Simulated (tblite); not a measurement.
**doublet CHBF2O+ at GFN1-xTB**

What is the solvation energy at fixed shape (GBSA, benzene) of doublet CHBF2O+ at GFN1-xTB? 

The results are computed with tblite 0.8.0.

6 further runs of the same task are left out: 6 set aside as unsound or not needed.

## 1. The system as given

The species is CHBF2O+ (6 atoms), meant as a doublet with charge +1. SMILES of the parent species: `FB1OC1F`. The shape comes from a force field and isn't a relaxed structure. That shape belongs to the parent species and isn't relaxed for this state.

Bond lengths: F1–B2 1.488 Å, B2–O3 1.521 Å, B2–C4 1.612 Å, O3–C4 1.473 Å, C4–F5 1.371 Å, C4–H6 1.088 Å. Angles: F1–B2–O3 149.5°, F1–B2–C4 138.9°, O3–B2–C4 56.0°, B2–O3–C4 65.1°, B2–C4–O3 58.9°, B2–C4–F5 113.3°, O3–C4–F5 107.6°, B2–C4–H6 119.8°, O3–C4–H6 110.0°, F5–C4–H6 125.3°.

## 2. The charge distribution at GFN1-xTB

File script.py:

```python
import json
import numpy as np
from tblite.interface import Calculator

symbols = ["F", "B", "O", "C", "F", "H"]
numbers = np.array([9, 5, 8, 6, 9, 1])
positions = np.array([  # bohr
    [-0.109982, -4.273049, -0.441062],
    [-0.620208, -1.648219, 0.429724],
    [-2.176776, 0.761560, 0.250389],
    [0.578445, 1.138371, 0.147399],
    [1.195819, 1.747997, -2.294505],
    [1.212259, 2.152587, 1.820940],
])

calc = Calculator("GFN1-xTB", numbers, positions, charge=1, uhf=1)
calc.set("verbosity", 0)
calc.add("bond-orders")
calc.add("molecular-multipoles")
wfn = calc.singlepoint()

thr = 0.2
print(f"Energy: {wfn.get('energy') * 2625.4996:.8f} kJ/mol")
eps = np.atleast_2d(wfn.get("orbital-energies")) * 27.211386
occ = np.atleast_2d(wfn.get("orbital-occupations"))
filled = occ.sum(axis=0) if eps.shape[0] == 1 else occ[0]
homo = np.nonzero(filled > 0.5)[0].max()
print("  MO   occupation   energy/eV")
for i in range(max(0, homo - 4), min(eps.shape[1], homo + 5)):
    print(f"{i + 1:4d} {filled[i]:10.4f} {eps[0, i]:12.4f}")
mu = wfn.get("dipole") * 2.541746
print(f"|mu|: {np.linalg.norm(mu):.4f} D, components " + " ".join(f"{c:.4f}" for c in mu))
q = wfn.get("charges")
print("atom     charge    atomic energy/Eh")
for i, (s, e) in enumerate(zip(symbols, wfn.get("energies"))):
    print(f"{s:<2}{i + 1:<3} {q[i]:9.4f} {e:14.6f}")
bo = wfn.get("bond-orders")
bo = bo[..., 0] if bo.ndim == 3 else bo
print("Bond orders above {}:".format(thr))
for i in range(len(symbols)):
    for k in range(i):
        if bo[i, k] > thr:
            print(f"  {symbols[k]}{k + 1}-{symbols[i]}{i + 1}  {bo[i, k]:.3f}")
print("traceless quadrupole (xx xy yy xz yz zz, e bohr^2):", np.round(wfn.get("quadrupole"), 4))
out = {k: np.asarray(wfn.get(k)).tolist() for k in ("energy", "gradient", "charges", "dipole", "orbital-energies", "orbital-occupations", "bond-orders", "energies", "quadrupole")}
out.update(symbols=symbols, positions=(positions * 0.529177210903).tolist())
json.dump(out, open("results.json", "w"))
```

Launch:

```sh
$ python script.py
```

Output:

```text
Energy: -48288.90132592 kJ/mol
  MO   occupation   energy/eV
  10     2.0000     -23.2737
  11     2.0000     -23.0683
  12     2.0000     -22.7432
  13     2.0000     -22.4632
  14     1.0000     -20.7250
  15     0.0000     -17.3218
  16     0.0000     -13.5979
  17     0.0000     -11.8105
  18     0.0000     -10.8552
|mu|: 3.1335 D, components 1.3914 -0.8255 2.6835
atom     charge    atomic energy/Eh
F 1     -0.0935      -5.111191
B 2      0.7982      -1.113352
O 3     -0.2948      -4.709216
C 4      0.4618      -1.946431
F 5     -0.0725      -5.102881
H 6      0.2009      -0.409201
Bond orders above 0.2:
traceless quadrupole (xx xy yy xz yz zz, e bohr^2): [-2.6405  6.2993  1.7236  2.2195  1.1384  0.9168]
```

Wall time 0.18 s (1 thread of Intel Xeon Platinum 8259CL at 2.50GHz (Skylake/Cascade Lake), shared host).

Atomic charges (e):

| atom | Mulliken |
| --- | --- |
| F1 | -0.094 |
| B2 | +0.798 |
| O3 | -0.295 |
| C4 | +0.462 |
| F5 | -0.073 |
| H6 | +0.201 |

## 3. Energy and forces at GFN1-xTB (GBSA benzene)

File job.py:

```python
import json
import numpy as np
from ase.io.zmatrix import parse_zmatrix
from tblite.ase import TBLite
from ase.units import kcal, mol as mol_
from ase.units import Debye

mol = parse_zmatrix("""
F
B 1 1.488139
O 2 1.52106 1 149.47919
C 3 1.472581 2 65.14409 1 -130.19272
F 4 1.371344 3 107.61398 2 107.09307
H 4 1.088498 5 125.25706 3 -131.56899
""")
start = mol.get_positions()

mol.calc = TBLite(
    method="GFN1-xTB",
    charge=1,
    multiplicity=2,
    solvation=("gbsa", "benzene"),
)
print(f"E: {mol.get_potential_energy() / (kcal / mol_):.6f} kcal/mol")
print(f"Dipole: {np.linalg.norm(mol.get_dipole_moment()) / Debye:.4f} D")
print("Charges:", np.round(mol.get_charges(), 4))
print("Forces (eV/angstrom):")
for a, F in zip(mol, mol.get_forces()):
    print(f"{a.symbol:<2} {F[0]:11.6f} {F[1]:11.6f} {F[2]:11.6f}")
json.dump(dict(energy=mol.get_potential_energy(), forces=mol.get_forces().tolist(), dipole=mol.get_dipole_moment().tolist(), charges=mol.get_charges().tolist(),
               symbols=mol.get_chemical_symbols(), start=start.tolist(), final=mol.positions.tolist()), open("results.json", "w"))
```

Launch:

```sh
$ python job.py
```

Output:

```text
------------------------------------------------------------
  cycle        total energy    energy error   density error
------------------------------------------------------------
      1     -17.84036595114  -1.7889363E+01   7.3733116E-01
      2     -18.43245504325  -5.9208909E-01   3.5664598E-01
      3     -18.46659025443  -3.4135211E-02   1.9462007E-01
      4     -18.44416582413   2.2424430E-02   1.3439401E-01
      5     -18.47593779164  -3.1771968E-02   2.7691174E-02
      6     -18.47702958026  -1.0917886E-03   8.0495323E-03
      7     -18.47714148092  -1.1190066E-04   9.4944423E-04
      8     -18.47713982377   1.6571557E-06   1.2785278E-03
      9     -18.47714222127  -2.3975077E-06   4.4749608E-04
     10     -18.47714237682  -1.5554339E-07   2.6184281E-04
     11     -18.47714249619  -1.1937460E-07   1.1887922E-05
------------------------------------------------------------

 total:                                   0.004 sec
E: -11594.581967 kcal/mol
Dipole: 11.1053 D
Charges: [-0.1084  0.8007 -0.3089  0.4788 -0.0862  0.224 ]
Forces (eV/angstrom):
F     5.916239    0.062003    0.375601
B    -1.854840    2.923164   -0.282862
O    -5.238347   -4.355515   -1.207620
C     0.703128    3.698537   -0.429743
F     0.458145   -1.927608    2.376304
H     0.015675   -0.400581   -0.831680
```

Run time: 0.79 s. Hardware: 1 thread of Intel Xeon Platinum 8259CL at 2.50GHz (Skylake/Cascade Lake), shared host.

## 4. What came out

Level: GFN1-xTB.

| quantity | value |
| --- | --- |
| gas phase: total energy | -18.39227 Eh |
| gas phase: HOMO energy (as the program lists it) | -20.73 eV |
| gas phase: LUMO energy (as the program lists it) | -17.32 eV |
| gas phase: largest force on an atom | 7.065 eV/Å |
| GBSA, benzene: total energy | -18.47714 Eh |
| GBSA, benzene: largest force on an atom | 6.919 eV/Å |
| energy change from gas to solvent at fixed shape | -2.309 eV |

What this shows: The solvent model (GBSA, benzene) lowers the energy by 2.31 eV (−53 kcal/mol) at the same shape. Mulliken charges (gas phase) run from -0.29 on O3 to +0.80 on B2.
